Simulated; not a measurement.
# GdAg (210): surface energy and levels, part 2 of 3

Aim: for GdAg, cut the (210) surface, relax it and get its surface energy and levels.

DFT PBE, scalar-relativistic, plane waves, PAW.

## (5) Single point on the unrelaxed (210) slab

The cell repeats along c, and a dipole correction in the vacuum removes the field between the copies.

Contents of input.yaml:

```yaml
crystal:
  lattice:
    - [3.6859178953, 0.0, 0.0]
    - [0.0, 8.2419629734, 0.0]
    - [0.0, 0.0, 26.5387481628]
  atoms:
    - { symbol: Ag, position: [0.5, 0.7, 0.2826056434] }
    - { symbol: Gd, position: [0.0, 0.4, 0.3136619801], spin: 7.68 }
    - { symbol: Ag, position: [0.5, 0.1, 0.3447183167] }
    - { symbol: Gd, position: [0.0, 0.8, 0.3757746534], spin: 7.68 }
    - { symbol: Ag, position: [0.5, 0.5, 0.40683099] }
    - { symbol: Gd, position: [0.0, 0.2, 0.4378873267], spin: 7.68 }
    - { symbol: Ag, position: [0.5, 0.9, 0.4689436633] }
    - { symbol: Gd, position: [0.0, 0.6, 0.5], spin: 7.68 }
    - { symbol: Ag, position: [0.5, 0.3, 0.5310563367] }
    - { symbol: Gd, position: [0.0, 0.0, 0.5621126733], spin: 7.68 }
    - { symbol: Ag, position: [0.5, 0.7, 0.59316901] }
    - { symbol: Gd, position: [0.0, 0.4, 0.6242253466], spin: 7.68 }
    - { symbol: Ag, position: [0.5, 0.1, 0.6552816833] }
    - { symbol: Gd, position: [0.0, 0.8, 0.6863380199], spin: 7.68 }
    - { symbol: Ag, position: [0.5, 0.5, 0.7173943566] }
basis:
  ecutwfc: 420
kpoints:
  mp_grid: { grid: [9, 5, 1] }
hamiltonian:
  xc: pbe
scf:
  occupations: { method: gaussian, width: 0.1 }
  lower_state_search: "off"
output:
  forces: true
  eigenvalues: true
  populations: true
  write_density: true
  write_potential: true
  elf: true
  volumetric_format: npy
magnetization:
  spin_polarized: true
efield:
  axis: 3
  dipole_correction: true
  ramp_width: 0.04
```

Run with:

```sh
$ dft run input.yaml --threads 8 --pin off --max-ram 14336MiB --backend cpu --events-out ev --progress --plain --runs-dir out
```

The program printed:

```text
Warning: RAYON_NUM_THREADS=8 ignored (pool sized by the plan → 8); use --threads N
Gd: projections on atomic orbitals take those of the free atom [Kr 4d10] 4f7 5s2 5p6 5d1 6s2, of charge +0.00 (hamiltonian.pseudopotentials.projection_atoms); the dataset's partial waves leave at most 2.5e-4 of an orbital's norm unspanned inside its sphere
Engine: dft, aarch64-unknown-linux-gnu
Pseudopotentials: kind: paw
Pseudopotential: Ag, paw, valence charge 19, recommended cutoff 420 eV (normal), Ag.paw
Pseudopotential: Gd, paw, valence charge 18, recommended cutoff 420 eV (normal), Gd.paw
Functional definition: PBE
  parameter kappa = 0.804
  parameter beta = 0.06672455060314922
  exchange = pbe_x(kappa = kappa, mu = beta*pi^2/3)
  correlation = pbe_c(beta = beta)
Crystal: 15 atoms, lattice volume = 806.226 Å³
Basis set: ecut = 420 eV, 15723 PW (Γ), exchange–correlation on 50×120×360 points (8 copies of the dense FFT grid, shifted against one another)
Bands: 200, of which v1, the nominal top of the filled ones, is band 139 counted from 1 (138 counted from 0)
Symmetry: 2 space group operations
k-points: 15 of 45 (time reversal used)
Non-local potential: Ag, projectors of the file, l = 0: 3, l = 1: 2, l = 2: 2, l = 3: 1
Non-local potential: Gd, projectors of the file, l = 0: 3, l = 1: 2, l = 2: 2, l = 3: 3
PAW form: soft (Blöchl's): semilocal exchange-correlation on the pseudo side does not see the compensation charge
PAW one-centre angular grid: Ag, 590 points (default); XC on 64 Gauss nodes
PAW one-centre angular grid: Gd, 590 points (default); XC on 64 Gauss nodes
Initial density: superposition of atomic densities (neutral atoms: chi_scale 0, normalization atom)
Starting moments: Σ|m| = 53.76 μB on 7 of 15 sites
Initial wavefunctions: pseudopotential atomic-orbital guess
Functional: x = pbe(κ = 0.804, μ = 0.2195149727645171), c = pbe(β = 0.06672455060314922)
SCF iter   1: F=—  HF=-126038.468037 eV  |F-HF|=—  |Δ(HF+E_count)|=         —  Δρ=1.43e-1 (↑1.18e-1 ↓1.43e-1)  dr2=5.31e1  dr2_m=1.23e2  M=55.813 μB ∫|m|=56.192 μB  β_m=1.00  ethr=3.10e-3  p=0.000 e·Å  D=9.63e-15 V/Å  ΔV_dip=-0.00 eV  dr2_dipole=1.35e-7  V_vac-E_F(+/−)=5.45/5.45 eV  ⟨swp⟩=6.6  Hψ=23184  notcnv=0  defer=80
efield: sawtooth ramp at fractional position 0.9800 (placed from the atoms, in the widest stretch of the axis that holds none; the zero of the levels goes with the place), width 0.0400; the density the first Hamiltonian is built on has a dipole p = 0.000 e·Å; the dipole correction subtracts the counter field D = 9.63e-15 V/Å, which shifts the + side's vacuum level by -0.00 eV against the − side's; the planar-averaged density in the ramp window peaks in size at 1.5e-7 e/Å³
preconditioner: auto → LDOS  [metal: Δε(μ)=0.008 eV  Ē_g=8.921 eV  σ=0.100 eV  W_gap=0.04  n_scr=156 (ndim 8)  ℏωp=18.5 eV  f_vac=0.487  D(μ)=15.94/eV (n_scr^D=88)]
spin=Collinear: LDOS preconditioning applied to the charge; magnetization (m = ρ↑ − ρ↓) channel mixes plain (no charge-response kernel on spin).
SCF iter   2: F=—  HF=-126014.815102 eV  |F-HF|=—  |Δ(HF+E_count)|=    2.37e1  Δρ=1.20e-1 (↑1.61e-2 ↓1.20e-1)  dr2=1.61e2  dr2_m=2.68e1  M=44.469 μB ∫|m|=44.953 μB  β_m=0.30  ethr=3.10e-3  p=-0.000 e·Å  D=-7.66e-6 V/Å  ΔV_dip=0.00 eV  dr2_dipole=1.76e-5  V_vac-E_F(+/−)=5.23/5.23 eV  ⟨swp⟩=2.7  Hψ=11301  notcnv=0  defer=799  κ⁻¹=1.0e0(r=1)
SCF iter   3: F=—  HF=-126035.151473 eV  |F-HF|=—  |Δ(HF+E_count)|=    2.03e1  Δρ=4.61e-2 (↑2.50e-2 ↓4.61e-2)  dr2=3.37e1  dr2_m=8.19e0  M=49.843 μB ∫|m|=50.056 μB  β_m=0.30  ethr=3.10e-3  p=-0.000 e·Å  D=-2.84e-7 V/Å  ΔV_dip=0.00 eV  dr2_dipole=1.01e-6  V_vac-E_F(+/−)=4.59/4.59 eV  ⟨swp⟩=2.5  Hψ=10715  notcnv=0  defer=893  κ⁻¹=2.2e-2(r=2)
SCF iter   4: F=—  HF=-126044.073445 eV  |F-HF|=—  |Δ(HF+E_count)|=    8.92e0  Δρ=3.49e-2 (↑1.39e-2 ↓3.49e-2)  dr2=1.04e1  dr2_m=4.17e0  M=52.059 μB ∫|m|=52.177 μB  β_m=1.00  ethr=3.10e-3  p=-0.000 e·Å  D=-1.22e-6 V/Å  ΔV_dip=0.00 eV  dr2_dipole=3.15e-7  V_vac-E_F(+/−)=4.12/4.12 eV  ⟨swp⟩=2.5  Hψ=8531  notcnv=0  defer=836  κ⁻¹=1.5e-2(r=3)
SCF iter   5: F=—  HF=-126045.024329 eV  |F-HF|=—  |Δ(HF+E_count)|=   9.51e-1  Δρ=1.22e-2 (↑1.03e-2 ↓1.22e-2)  dr2=5.20e0  dr2_m=2.15e-2  M=51.566 μB ∫|m|=51.654 μB  β_m=0.30  ethr=3.10e-3  p=-0.000 e·Å  D=-2.89e-6 V/Å  ΔV_dip=0.00 eV  dr2_dipole=2.71e-8  V_vac-E_F(+/−)=3.71/3.71 eV  ⟨swp⟩=2.2  Hψ=8121  notcnv=0  defer=771  κ⁻¹=5.7e-4(r=4)
SCF iter   6: F=—  HF=-126047.983591 eV  |F-HF|=—  |Δ(HF+E_count)|=    2.96e0  Δρ=9.68e-3 (↑7.46e-3 ↓9.68e-3)  dr2=3.36e0  dr2_m=2.91e-2  M=51.453 μB ∫|m|=51.536 μB  β_m=1.20  ethr=1.87e-3  p=-0.000 e·Å  D=-4.53e-6 V/Å  ΔV_dip=0.00 eV  dr2_dipole=4.95e-7  V_vac-E_F(+/−)=3.60/3.60 eV  ⟨swp⟩=2.0  Hψ=8527  notcnv=0  defer=806
Mixer restart at iter 6: flushing history
spin-set hold released at iteration 6 (site moments contracting): the magnetisation degrees of freedom join the quasi-Newton model from the next iteration; the mixer history was flushed
SCF iter   7: F=—  HF=-126049.557794 eV  |F-HF|=—  |Δ(HF+E_count)|=    1.57e0  Δρ=5.86e-2 (↑5.59e-3 ↓5.86e-2)  dr2=3.72e1  dr2_m=6.96e0  M=48.224 μB ∫|m|=48.303 μB  β_m=0.18  ethr=1.21e-3  p=-0.000 e·Å  D=-3.20e-6 V/Å  ΔV_dip=0.00 eV  dr2_dipole=3.75e-4  V_vac-E_F(+/−)=3.81/3.81 eV  ⟨swp⟩=3.0  Hψ=10886  notcnv=0  defer=814  recentre
density mixer auto → msr1: a metal under ldos (density of states about μ 2.62 of a free-electron gas's, 156 screened modes)
SCF iter   8: F=—  HF=-126049.179799 eV  |F-HF|=—  |Δ(HF+E_count)|=   3.78e-1  Δρ=9.20e-3 (↑4.45e-3 ↓9.20e-3)  dr2=2.01e0  dr2_m=7.18e-2  M=51.179 μB ∫|m|=51.258 μB  β_m=0.13  ethr=1.21e-3  p=-0.000 e·Å  D=-3.41e-6 V/Å  ΔV_dip=0.00 eV  dr2_dipole=2.53e-7  V_vac-E_F(+/−)=3.58/3.58 eV  ⟨swp⟩=2.5  Hψ=7203  notcnv=0  defer=820
SCF iter   9: F=—  HF=-126050.051252 eV  |F-HF|=—  |Δ(HF+E_count)|=   8.71e-1  Δρ=8.13e-3 (↑3.24e-3 ↓8.13e-3)  dr2=1.19e0  dr2_m=8.48e-2  M=51.045 μB ∫|m|=51.119 μB  β_m=0.68  ethr=7.24e-4  p=-0.000 e·Å  D=-1.76e-6 V/Å  ΔV_dip=0.00 eV  dr2_dipole=1.14e-6  V_vac-E_F(+/−)=3.56/3.56 eV  ⟨swp⟩=1.5  Hψ=6851  notcnv=0  defer=820
[... 7 lines left out ...]
SCF iter  17: F=—  HF=-126050.809009 eV  |F-HF|=—  |Δ(HF+E_count)|=   7.52e-4  Δρ=9.78e-5 (↑2.39e-5 ↓9.78e-5)  dr2=9.33e-5  dr2_m=2.24e-5  M=50.563 μB ∫|m|=50.623 μB  β_m=0.60  ethr=3.32e-8  p=0.000 e·Å  D=6.17e-6 V/Å  ΔV_dip=-0.00 eV  dr2_dipole=9.77e-8  V_vac-E_F(+/−)=3.53/3.53 eV  ⟨swp⟩=2.0  Hψ=6546  notcnv=0  defer=810
SCF iter  18: F=—  HF=-126050.809013 eV  |F-HF|=—  |Δ(HF+E_count)|=   3.76e-6  Δρ=4.21e-5 (↑1.63e-5 ↓4.21e-5)  dr2=1.95e-5  dr2_m=3.45e-6  M=50.568 μB ∫|m|=50.628 μB  β_m=0.56  ethr=3.32e-8  p=0.000 e·Å  D=4.49e-6 V/Å  ΔV_dip=-0.00 eV  dr2_dipole=3.92e-7  V_vac-E_F(+/−)=3.53/3.53 eV  ⟨swp⟩=1.4  Hψ=5195  notcnv=0  defer=810
SCF iter  19: F=—  HF=-126050.809016 eV  |F-HF|=—  |Δ(HF+E_count)|=   2.61e-6  Δρ=3.64e-5 (↑7.79e-6 ↓3.64e-5)  dr2=2.10e-5  dr2_m=2.33e-6  M=50.567 μB ∫|m|=50.627 μB  β_m=0.54  ethr=7.03e-9  p=0.000 e·Å  D=1.98e-6 V/Å  ΔV_dip=-0.00 eV  dr2_dipole=2.99e-6  V_vac-E_F(+/−)=3.53/3.53 eV  ⟨swp⟩=2.2  Hψ=7079  notcnv=0  defer=810
SCF iter  20: F=—  HF=-126050.809016 eV  |F-HF|=—  |Δ(HF+E_count)|=   7.11e-7  Δρ=3.26e-5 (↑5.12e-6 ↓3.26e-5)  dr2=1.38e-5  dr2_m=1.87e-6  M=50.566 μB ∫|m|=50.626 μB  β_m=0.47  ethr=7.03e-9  p=0.000 e·Å  D=7.36e-7 V/Å  ΔV_dip=-0.00 eV  dr2_dipole=1.85e-6  V_vac-E_F(+/−)=3.53/3.53 eV  ⟨swp⟩=1.3  Hψ=5184  notcnv=0  defer=810
SCF iter  21: F=—  HF=-126050.809016 eV  |F-HF|=—  |Δ(HF+E_count)|=   1.01e-7  Δρ=1.64e-5 (↑5.76e-6 ↓1.64e-5)  dr2=7.58e-6  dr2_m=3.48e-7  M=50.568 μB ∫|m|=50.628 μB  β_m=0.46  ethr=4.96e-9  p=-0.000 e·Å  D=-8.01e-7 V/Å  ΔV_dip=0.00 eV  dr2_dipole=1.92e-6  V_vac-E_F(+/−)=3.53/3.53 eV  ⟨swp⟩=1.0  Hψ=5173  notcnv=0  defer=810
SCF iter  22: F=—  HF=-126050.809016 eV  |F-HF|=—  |Δ(HF+E_count)|=   8.19e-8  Δρ=1.19e-5 (↑5.55e-6 ↓1.19e-5)  dr2=6.32e-7  dr2_m=5.18e-7  M=50.568 μB ∫|m|=50.628 μB  β_m=0.52  ethr=2.73e-9  p=-0.000 e·Å  D=-1.24e-6 V/Å  ΔV_dip=0.00 eV  dr2_dipole=6.85e-8  V_vac-E_F(+/−)=3.53/3.53 eV  ⟨swp⟩=1.1  Hψ=5205  notcnv=0  defer=810
SCF iter  23: F=—  HF=-126050.809016 eV  |F-HF|=—  |Δ(HF+E_count)|=   4.54e-9  Δρ=1.24e-5 (↑3.21e-6 ↓1.24e-5)  dr2=3.16e-6  dr2_m=2.08e-7  M=50.568 μB ∫|m|=50.628 μB  β_m=0.52  ethr=2.27e-10  p=-0.000 e·Å  D=-1.01e-6 V/Å  ΔV_dip=0.00 eV  dr2_dipole=7.07e-7  V_vac-E_F(+/−)=3.53/3.53 eV  ⟨swp⟩=2.0  Hψ=8081  notcnv=0  defer=810
SCF iter  24: F=—  HF=-126050.809017 eV  |F-HF|=—  |Δ(HF+E_count)|=   1.44e-7  Δρ=1.10e-5 (↑1.58e-6 ↓1.10e-5)  dr2=1.89e-6  dr2_m=2.64e-7  M=50.569 μB ∫|m|=50.628 μB  β_m=0.60  ethr=2.27e-10  p=-0.000 e·Å  D=-2.43e-7 V/Å  ΔV_dip=0.00 eV  dr2_dipole=5.81e-7  V_vac-E_F(+/−)=3.53/3.53 eV  ⟨swp⟩=2.0  Hψ=8462  notcnv=0  defer=810
SCF iter  25: F=—  HF=-126050.809017 eV  |F-HF|=—  |Δ(HF+E_count)|=   3.36e-8  Δρ=1.03e-5 (↑1.01e-6 ↓1.03e-5)  dr2=1.65e-6  dr2_m=2.03e-7  M=50.569 μB ∫|m|=50.628 μB  β_m=0.49  ethr=2.27e-10  p=0.000 e·Å  D=9.87e-8 V/Å  ΔV_dip=-0.00 eV  dr2_dipole=4.81e-7  V_vac-E_F(+/−)=3.53/3.53 eV  ⟨swp⟩=1.2  Hψ=5185  notcnv=0  defer=810
SCF iter  26: F=-126050.809016 eV  HF=-126050.809017 eV  |F-HF|=1.07e-7  |Δ(HF+E_count)|=   2.42e-8  Δρ=2.50e-6 (↑6.49e-7 ↓2.50e-6)  dr2=9.52e-8  dr2_m=8.82e-9  M=50.568 μB ∫|m|=50.628 μB  ethr=3.60e-11  p=0.000 e·Å  D=3.17e-9 V/Å  ΔV_dip=-0.00 eV  dr2_dipole=8.03e-9  V_vac-E_F(+/−)=3.53/3.53 eV  ⟨swp⟩=16.6  Hψ=46404  notcnv=0
SCF 1 converged in 26 iterations: F = -126050.809016 eV  dr2 = 9.52e-8
WARN: The output density's exchange-correlation potential varies sharply where the density is thin. Do not read a vacuum level from v_tot or v_xc, or from such a field of the output density. On a cell that repeats whose density bears no net charge and no dipole along the vacuum's axis use v_es (v_loc + v_h of the components); under efield.dipole_correction with no amplitude use v_es + v_field, which holds any external_charges[].barrier, or the levels of the report's work_function block, which leave it out; under a non-zero efield.amplitude the vacuum is tilted and has no level; on a cell that repeats and bears such a dipole with no correction it is tilted too, and efield.dipole_correction with no amplitude gives each side of its ramp a level where efield: is served; in a cell that repeats whose density bears a net charge (total_charge, or a fill off its count) it is curved and has none; of a slab under crystal.periodic whose density bears no net charge use v_es, which has a level on each side, short of where the two are joined; of another it falls or rises all the way out and has none; of a slab beside external_charges read slab_vacuum_level instead, which it has where they leave it neutral. The grid or the basis barely resolves most such structure, and the values can differ between equally converged runs; as a rule a tighter scf.convergence.dr2_threshold does not remove it. Where the density itself ripples (under the LDA too) a higher basis.ecutwfc lessens it. The files hold the spikes' plane waves up to the density's cutoff. Files: v_tot_of_output_density and the like, and their columns of v_z.tsv (output.write_potential); v_xc_of_output_density and the like, and their columns of v_comp_z.tsv (output.write_potential_components). Measured: with its Gaussian average of σ = 0.25 Å subtracted twice, the exchange-correlation potential is over 0.1 eV at 1268 of the grid points where the equally averaged density (valence and model cores) is under 1e-3 e/Å³, and 2.32 eV at the most among them, at an averaged density of 5.4e-8 e/Å³. The input density's (outcome.potential() and, of a run that writes arrays, v_tot and v_xc) is over 0.1 eV, so measured, at 65 points of its own thin density, 0.243 eV at the most. See output.write_potential in the manual, Limitations
SCF converged after 26 iterations
Magnetization: 50.5684 μB (164.2842 up, 113.7158 down)
Absolute magnetization: 50.6437 μB (∫|ρ↑−ρ↓|, with the PAW one-centre terms)
Spin contamination: 0.1273 ħ² per cell (⟨S²⟩ above its minimum at these occupations)
Per-site moments (μB) at R_I (Å): [(0.014018981337365191, 1.3167406452379558), (7.034409351518572, 1.316740644564846), (0.016368372824323626, 1.3167406449552996), (6.987516887868578, 1.3167406445648462), (0.02037913439302985, 1.316740644564846), (6.971838903019613, 1.3167406449552992), (0.016159609577500296, 1.3167406445648462), (6.97263860784191, 1.3167406452379555), (0.01615961545847079, 1.3167406445648453), (6.971840134873585, 1.3167406449552996), (0.020379300949881333, 1.3167406445648453), (6.987520067419392, 1.3167406445648453), (0.016368750574269994, 1.3167406449552992), (7.034456185267605, 1.3167406445648453), (0.014019272420012288, 1.316740645237956)]
Free energy (F): -126050.809016 eV
Harris-Foulkes:  -126050.809017 eV  (|F-HF|=1.07e-7)
Internal energy: -126050.707299 eV  (E = F + TS)
E sigma→0 (E₀):  -126050.758158 eV
Entropy (-TS):   -0.101718 eV (-6.781 meV/atom)
Fermi energy:    4.695346 eV
Dipole field:    D = 0.000060 V/Å  (p = 0.000268 e·Å, saw-weighted, corrected)
Work function:   Φ+ = 3.5328 eV   Φ− = 3.5344 eV
Levels:          The Fermi level and band energies are counted from a zero that moves with the ramp; work functions are not
--- Per-component energies (eV) ---
  E_band       = -5037.490246
  E_kinetic    = 7006.909210
  E_local      = -325023.386824  (includes V_loc(G=0)·N_el)
  E_nonlocal   = 2688.011543
  E_hartree    = 158978.665023
  E_xc         = -3098.153607
  E_vxc        = -3631.069000  (∫ρ·V_xc dr)
  E_paw        = -76372.974475  (= ΣΔE_a)
  E_vpaw       = -4035.277834  (= ΣTr[D̂ρ^β])
  E_aug_tail   = 0.002463  (compensation charges beyond the density's cutoff)
  E_efield     = 0.000000  (sawtooth field / dipole correction)
  E_vefield    = 0.000000  (∫n·V_field dr)
  E_ewald      = 109770.219368
  E_smearing   = -0.101718  (= −TS)
  E_closure    = -0.000000  (closes the sum)
  Σ components = -126050.809016   (vs F -126050.809016, Δ=0.00e0)
--- Forces (eV/Å), atoms counted from 1 ---
  atom   1  Ag     0.00000000    -0.02171664     0.25762502
  atom   2  Gd     0.00000000     0.04208810     0.05396770
  atom   3  Ag     0.00000000     0.06006001     0.16797552
  atom   4  Gd     0.00000000     0.03201122    -0.26496507
  atom   5  Ag     0.00000000    -0.03833420     0.00831859
  atom   6  Gd     0.00000000    -0.01609168    -0.19311040
  atom   7  Ag     0.00000000    -0.05986787    -0.00285787
  atom   8  Gd     0.00000000    -0.00000023    -0.00000046
  atom   9  Ag     0.00000000     0.05986809     0.00285792
  atom  10  Gd     0.00000000     0.01609445     0.19310272
  atom  11  Ag     0.00000000     0.03833173    -0.00832580
  atom  12  Gd     0.00000000    -0.03201669     0.26496060
  atom  13  Ag     0.00000000    -0.06005400    -0.16797715
  atom  14  Gd     0.00000000    -0.04208684    -0.05396739
  atom  15  Ag     0.00000000     0.02171141    -0.25762300
  max |Σ_I F_I| component: 1.91e-5 eV/Å
--- Band table (eV; the first three rows and the last of 30) ---
[... 4 lines left out ...]
--- Löwdin populations: 15 sites ---
  site symbol       q [e]    m [muB]
     0     Ag     18.9331    -0.0064
     1     Gd     17.9481     7.3826
     2     Ag     18.8225    -0.0057
     3     Gd     18.1091     7.1838
     4     Ag     18.6849    -0.0131
     5     Gd     18.1243     7.1439
     6     Ag     18.6891    -0.0105
     7     Gd     18.1390     7.1468
     8     Ag     18.6891    -0.0105
     9     Gd     18.1243     7.1439
    10     Ag     18.6849    -0.0131
    11     Gd     18.1091     7.1838
    12     Ag     18.8225    -0.0057
    13     Gd     17.9480     7.3827
    14     Ag     18.9331    -0.0064
  spilling = 0.004456 (of n_electrons = 278.000000)
```

It took 6.3 min on 8 threads of Arm Neoverse N1, shared host; peak memory 7.4 GiB.

Read from this run: work function 3.53 eV.

Per atom:

| atom | moment in the atom's sphere (μB) | Löwdin electrons |
| --- | --- | --- |
| Ag1 | 0.01 | 18.93 |
| Gd2 | 7.03 | 17.95 |
| Ag3 | 0.02 | 18.82 |
| Gd4 | 6.99 | 18.11 |
| Ag5 | 0.02 | 18.68 |
| Gd6 | 6.97 | 18.12 |
| Ag7 | 0.02 | 18.69 |
| Gd8 | 6.97 | 18.14 |
| Ag9 | 0.02 | 18.69 |
| Gd10 | 6.97 | 18.12 |
| Ag11 | 0.02 | 18.68 |
| Gd12 | 6.99 | 18.11 |
| Ag13 | 0.02 | 18.82 |
| Gd14 | 7.03 | 17.95 |
| Ag15 | 0.01 | 18.93 |

The Löwdin counts miss 1.24 of the 278 electrons, which the atomic orbitals do not span, so they are no charges.

Density in a lattice plane of the grid's cell (edges 8.24 and 26.54 Å, at 0.500 of the third edge), which holds Ag.

Ten even steps from ' ' (0.00 e/Å³) to '@' (17.78 e/Å³):
```
                
                
                
                
                
        ++      
  %%            
          ::++  
    ::..        
                
              --
        @@      
  %%            
          ..::  
                
                
                
                
                
                
```
Columns run along the first of these edges and rows up along the second, over one cell in 8 and 20 even steps from the bottom left corner. Atoms in the plane (fractional): Ag at (0.70, 0.28), Ag at (0.10, 0.34), Ag at (0.50, 0.41), Ag at (0.90, 0.47), Ag at (0.30, 0.53), Ag at (0.70, 0.59), Ag at (0.10, 0.66), Ag at (0.50, 0.72).

ELF in the same plane.

Ten even steps from '0' (0.00) to '9' (0.81):
```
00000000
00000000
00000000
00011110
31024255
32227324
49323334
33424673
13653324
23433134
32232327
33339333
49243323
22524562
02454341
00011110
00000000
00000000
00000000
00000000
```
Columns run along the first of these edges and rows up along the second, over one cell in 8 and 20 even steps from the bottom left corner. Atoms in the plane (fractional): Ag at (0.70, 0.28), Ag at (0.10, 0.34), Ag at (0.50, 0.41), Ag at (0.90, 0.47), Ag at (0.30, 0.53), Ag at (0.70, 0.59), Ag at (0.10, 0.66), Ag at (0.50, 0.72).

Both are smooth fields of the valence electrons: close to the nuclei they are not physical.

Spin density (up less down) in a lattice plane of the grid's cell (edges 8.24 and 26.54 Å, at 0.500 of the third edge), which holds Ag.

Values in e/Å³, 12 rows by 6 columns:
```
0.00 0.00 0.00 0.00 0.00 0.00
0.00 0.00 0.00 0.00 0.00 0.00
0.00 0.00 0.00 0.00 0.01 0.01
0.00 0.00 0.01 0.00 0.00 0.02
0.01 0.00 0.00 0.00 0.01 0.00
0.00 0.00 0.00 0.01 0.01 0.00
0.00 0.01 0.00 0.00 0.00 0.00
0.00 0.00 0.01 0.01 0.00 0.01
0.00 0.00 0.01 0.01 0.00 0.00
0.00 0.00 0.00 0.00 0.00 0.00
0.00 0.00 0.00 0.00 0.00 0.00
0.00 0.00 0.00 0.00 0.00 0.00
```
Columns run along the first of these edges and rows up along the second, over one cell in 6 and 12 even steps from the bottom left corner. Atoms in the plane (fractional): Ag at (0.70, 0.28), Ag at (0.10, 0.34), Ag at (0.50, 0.41), Ag at (0.90, 0.47), Ag at (0.30, 0.53), Ag at (0.70, 0.59), Ag at (0.10, 0.66), Ag at (0.50, 0.72).

Outside the cores ELF peaks at 0.52 outside the outer layer, 2.3 Å from Gd.

[end of part 2 of 3]
